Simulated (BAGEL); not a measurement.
# doublet CH4BFSe+ at 4 levels

Aim: a comparison of 4 runs (UHF/3-21G, ROHF/6-31G*, UHF/6-31G*, ROHF/cc-pVDZ) of doublet CH4BFSe+. 

The calculation is run with BAGEL 1.2.2.

4 further runs of the same task are left out: 2 that didn't finish, 2 set aside as unsound or not needed. Runs told in other sessions of the task aren't counted.

### 1 The molecule

The species is CH4BFSe+ (8 atoms), meant as a doublet with charge +1. SMILES of the parent species: `C[Se]BF`. Geometry: relaxed at PBE0-D4/def2-TZVP. This is one conformer, not always the lowest. That shape belongs to the parent species and isn't relaxed for this state.

Bond lengths: C1–Se2 1.951 Å, Se2–B3 1.922 Å, B3–F4 1.322 Å, C1–H5 1.088 Å, C1–H6 1.088 Å, C1–H7 1.088 Å, B3–H8 1.198 Å. Angles: C1–Se2–B3 98.6°, Se2–B3–F4 119.1°, Se2–C1–H5 109.1°, Se2–C1–H6 108.7°, Se2–C1–H7 108.8°, Se2–B3–H8 121.2°, F4–B3–H8 119.7°, H5–C1–H6 110.1°, H5–C1–H7 110.1°, H6–C1–H7 110.1°.

### 2 The energy at UHF/3-21G (density fitting with qzvpp-jkfit) (run 1)

Contents of job.json:

```json
{ "bagel" : [

{
  "title" : "molecule",
  "basis" : "3-21g",
  "df_basis" : "qzvpp-jkfit",
  "angstrom" : "true",
  "geometry" : [
    { "atom" : "C", "xyz" : [      -0.616800,       1.012200,      -0.552300 ] },
    { "atom" : "Se", "xyz" : [       0.736900,       0.681100,       0.812600 ] },
    { "atom" : "B", "xyz" : [       0.806100,      -1.235400,       0.688400 ] },
    { "atom" : "F", "xyz" : [       1.634200,      -1.902200,       1.474400 ] },
    { "atom" : "H", "xyz" : [      -0.942100,       0.061000,      -0.968400 ] },
    { "atom" : "H", "xyz" : [      -1.457800,       1.525900,      -0.092200 ] },
    { "atom" : "H", "xyz" : [      -0.182300,       1.632700,      -1.332700 ] },
    { "atom" : "H", "xyz" : [       0.114100,      -1.832300,      -0.085600 ] }
  ]
},

{ "title" : "uhf", "charge" : 1, "nopen" : 1 },

{ "title" : "print", "file" : "orbitals.molden", "orbitals" : "true" }

]}
```

Started as:

```sh
$ BAGEL_NUM_THREADS=1 BAGEL job.json > job.out
```

Log:

```text
* using 1 threads per process

  ===============================================================
  ===============================================================

  *** Geometry ***

  { "atom" : "C", "xyz" : [     -1.165583,      1.912781,     -1.043696 ] },
  { "atom" : "Se", "xyz" : [      1.392539,      1.287092,      1.535591 ] },
  { "atom" : "B", "xyz" : [      1.523308,     -2.334568,      1.300887 ] },
  { "atom" : "F", "xyz" : [      3.088190,     -3.594637,      2.786212 ] },
  { "atom" : "H", "xyz" : [     -1.780311,      0.115273,     -1.830011 ] },
  { "atom" : "H", "xyz" : [     -2.754843,      2.883533,     -0.174233 ] },
  { "atom" : "H", "xyz" : [     -0.344497,      3.085356,     -2.518438 ] },
  { "atom" : "H", "xyz" : [      0.215618,     -3.462545,     -0.161761 ] },

  Number of auxiliary basis functions:      565

  Since a DF basis is specified, we compute 2- and 3-index integrals:
    o Being stored without compression. Storage requirement is 0.015 GB

  Number of basis functions:       57
  Number of electrons      :       58

    * METHOD: MOLECULE                             0.22

  *** Open-shell HF ***

  === Nuclear Repulsion ===
   239.0582970931

      * DIIS with orbital gradients will be used.

  === UHF iteration (3-21g) ===
      0      -2551.51512267          0.04018454           0.11
      1      -2551.62245888          0.02526550           0.10
      2      -2551.64563995          0.01604413           0.10
      3      -2551.65857062          0.00116911           0.10
      4      -2551.65903665          0.00034348           0.10
      5      -2551.65909372          0.00012781           0.11
      6      -2551.65911334          0.00003303           0.11
      7      -2551.65912000          0.00000745           0.11
      8      -2551.65912221          0.00000324           0.11
      9      -2551.65912358          0.00000198           0.11
     10      -2551.65912428          0.00000107           0.10
     11      -2551.65912458          0.00000047           0.11
     12      -2551.65912464          0.00000018           0.11
     13      -2551.65912465          0.00000008           0.11
     14      -2551.65912465          0.00000004           0.11
     15      -2551.65912465          0.00000002           0.11
     16      -2551.65912465          0.00000001           0.11
    * SCF iteration converged.

    * S^2 (UHF) is 0.7568

    * Permanent dipole moment:
           (    0.933132,    -0.491847,     0.913995) a.u.

    * METHOD: UHF                                  1.97

    * METHOD: PRINT                                0.01

  ===============================================================
```

Wall time 2.3 s (1 thread of Arm Neoverse V2, shared host); peak memory 0.1 GiB.

### 3 A single-point energy at ROHF/6-31G(d) (density fitting with qzvpp-jkfit, spherical functions) (run 2)

Contents of input.json:

```json
{ "bagel": [

{
  "title": "molecule",
  "basis": "6-31gs.json",
  "df_basis": "qzvpp-jkfit",
  "angstrom": true,
  "geometry": [
    { "atom": "C", "xyz": [      -0.616800,       1.012200,      -0.552300 ] },
    { "atom": "Se", "xyz": [       0.736900,       0.681100,       0.812600 ] },
    { "atom": "B", "xyz": [       0.806100,      -1.235400,       0.688400 ] },
    { "atom": "F", "xyz": [       1.634200,      -1.902200,       1.474400 ] },
    { "atom": "H", "xyz": [      -0.942100,       0.061000,      -0.968400 ] },
    { "atom": "H", "xyz": [      -1.457800,       1.525900,      -0.092200 ] },
    { "atom": "H", "xyz": [      -0.182300,       1.632700,      -1.332700 ] },
    { "atom": "H", "xyz": [       0.114100,      -1.832300,      -0.085600 ] }
  ]
},

{
  "title": "rohf",
  "charge": 1,
  "nopen": 1
},

{
  "title": "print",
  "file": "orbitals.molden",
  "orbitals": true
}

]}
```

The basis set 6-31G* is read from a file made from the Basis Set Exchange's data (not shown).

Started as:

```sh
$ BAGEL_NUM_THREADS=1 BAGEL input.json > input.out
```

Log:

```text
* using 1 threads per process

  ===============================================================
  ===============================================================

  *** Geometry ***

  { "atom" : "C", "xyz" : [     -1.165583,      1.912781,     -1.043696 ] },
  { "atom" : "Se", "xyz" : [      1.392539,      1.287092,      1.535591 ] },
  { "atom" : "B", "xyz" : [      1.523308,     -2.334568,      1.300887 ] },
  { "atom" : "F", "xyz" : [      3.088190,     -3.594637,      2.786212 ] },
  { "atom" : "H", "xyz" : [     -1.780311,      0.115273,     -1.830011 ] },
  { "atom" : "H", "xyz" : [     -2.754843,      2.883533,     -0.174233 ] },
  { "atom" : "H", "xyz" : [     -0.344497,      3.085356,     -2.518438 ] },
  { "atom" : "H", "xyz" : [      0.215618,     -3.462545,     -0.161761 ] },

  Number of auxiliary basis functions:      565

  Since a DF basis is specified, we compute 2- and 3-index integrals:
    o Being stored without compression. Storage requirement is 0.030 GB

  Number of basis functions:       82
  Number of electrons      :       58

    * METHOD: MOLECULE                             0.30

  *** Open-shell HF ***

  === Nuclear Repulsion ===
   239.0582970931

      * DIIS with orbital gradients will be used.

  === ROHF iteration (6-31gs.json) ===
      0      -2563.45880434          0.03181549           0.17
      1      -2563.56493847          0.01959066           0.17
      2      -2563.59328084          0.01235182           0.17
      3      -2563.61010865          0.00119638           0.17
      4      -2563.61079615          0.00027404           0.17
      5      -2563.61086307          0.00010808           0.16
      6      -2563.61087230          0.00002231           0.17
      7      -2563.61087510          0.00000699           0.16
      8      -2563.61087541          0.00000220           0.17
      9      -2563.61087544          0.00000071           0.16
     10      -2563.61087542          0.00000029           0.16
     11      -2563.61087542          0.00000011           0.17
     12      -2563.61087542          0.00000005           0.16
     13      -2563.61087542          0.00000003           0.16
     14      -2563.61087542          0.00000002           0.17
     15      -2563.61087542          0.00000001           0.16
     16      -2563.61087542          0.00000001           0.17
    * SCF iteration converged.

    * S^2 (ROHF) is 0.7500

    * Permanent dipole moment:
           (    0.891661,    -0.601516,     0.859835) a.u.

    * METHOD: ROHF                                 3.05

    * METHOD: PRINT                                0.01

  ===============================================================
```

Run time: 3.6 s. Hardware: 1 thread of Arm Neoverse V2, shared host; peak memory 0.14 GiB.

Run 3 isn't shown in full; the table further down has it.

### 4 A single-point energy at ROHF/cc-pVDZ (density fitting with qzvpp-jkfit) (run 4)

Contents of input.json:

```json
{ "bagel": [

{
  "title": "molecule",
  "basis": "cc-pvdz.json",
  "df_basis": "qzvpp-jkfit",
  "angstrom": true,
  "geometry": [
    { "atom": "C", "xyz": [   -0.616800,    1.012200,   -0.552300 ] },
    { "atom": "Se", "xyz": [    0.736900,    0.681100,    0.812600 ] },
    { "atom": "B", "xyz": [    0.806100,   -1.235400,    0.688400 ] },
    { "atom": "F", "xyz": [    1.634200,   -1.902200,    1.474400 ] },
    { "atom": "H", "xyz": [   -0.942100,    0.061000,   -0.968400 ] },
    { "atom": "H", "xyz": [   -1.457800,    1.525900,   -0.092200 ] },
    { "atom": "H", "xyz": [   -0.182300,    1.632700,   -1.332700 ] },
    { "atom": "H", "xyz": [    0.114100,   -1.832300,   -0.085600 ] }
  ]
},
{
  "title": "rohf",
  "charge": 1,
  "nopen": 1
},
{
  "title": "print",
  "file": "orbitals.molden",
  "orbitals": true
}

]}
```

The basis set cc-pVDZ is read from a file made from the Basis Set Exchange's data (not shown).

Started as:

```sh
$ BAGEL_NUM_THREADS=1 BAGEL input.json > input.out
```

Log:

```text
* using 1 threads per process

  ===============================================================
  ===============================================================

  *** Geometry ***

  { "atom" : "C", "xyz" : [     -1.165583,      1.912781,     -1.043696 ] },
  { "atom" : "Se", "xyz" : [      1.392539,      1.287092,      1.535591 ] },
  { "atom" : "B", "xyz" : [      1.523308,     -2.334568,      1.300887 ] },
  { "atom" : "F", "xyz" : [      3.088190,     -3.594637,      2.786212 ] },
  { "atom" : "H", "xyz" : [     -1.780311,      0.115273,     -1.830011 ] },
  { "atom" : "H", "xyz" : [     -2.754843,      2.883533,     -0.174233 ] },
  { "atom" : "H", "xyz" : [     -0.344497,      3.085356,     -2.518438 ] },
  { "atom" : "H", "xyz" : [      0.215618,     -3.462545,     -0.161761 ] },

  Number of auxiliary basis functions:      565

  Since a DF basis is specified, we compute 2- and 3-index integrals:
    o Being stored without compression. Storage requirement is 0.036 GB

  Number of basis functions:       89
  Number of electrons      :       58

    * METHOD: MOLECULE                             0.30

  *** Open-shell HF ***

  === Nuclear Repulsion ===
   239.0582970931

      * DIIS with orbital gradients will be used.

  === ROHF iteration (cc-pvdz.json) ===
      0      -2563.65841155          0.03054598           0.19
      1      -2563.82326170          0.01817548           0.18
      2      -2563.86709213          0.01058698           0.18
      3      -2563.89187941          0.00135805           0.18
      4      -2563.89256901          0.00049819           0.18
      5      -2563.89268106          0.00013585           0.18
      6      -2563.89269750          0.00005545           0.18
      7      -2563.89270085          0.00001739           0.18
      8      -2563.89270172          0.00000395           0.18
      9      -2563.89270198          0.00000229           0.18
     10      -2563.89270198          0.00000071           0.18
     11      -2563.89270197          0.00000023           0.18
     12      -2563.89270197          0.00000008           0.18
     13      -2563.89270197          0.00000004           0.19
     14      -2563.89270197          0.00000003           0.18
     15      -2563.89270197          0.00000002           0.18
     16      -2563.89270197          0.00000002           0.18
     17      -2563.89270197          0.00000001           0.18
    * SCF iteration converged.

    * S^2 (ROHF) is 0.7500

    * Permanent dipole moment:
           (    0.941118,    -0.593008,     0.911657) a.u.

    * METHOD: ROHF                                 3.50

    * METHOD: PRINT                                0.01

  ===============================================================
```

Wall time 4.2 s (1 thread of Arm Neoverse V2, shared host); peak memory 0.15 GiB.

### 5 Overview of the runs

```csv
run,level,energy (Eh),⟨S²⟩,wall time
1,UHF/3-21G (density fitting with qzvpp-jkfit),-2551.659125,0.757,2.3 s
2,"ROHF/6-31G* (density fitting with qzvpp-jkfit, spherical functions)",-2563.610875,0.750,3.6 s
3,"UHF/6-31G* (density fitting with qzvpp-jkfit, spherical functions)",-2563.614977,0.761,3.9 s
4,ROHF/cc-pVDZ (density fitting with qzvpp-jkfit),-2563.892702,0.750,4.2 s
```

### 6 Outcome

```
           quantity           value
run 4: total energy  -2563.89270 Eh
        run 4: ⟨S²⟩           0.750
```

In words: All runs together took 14 s, the longest 4.2 s.
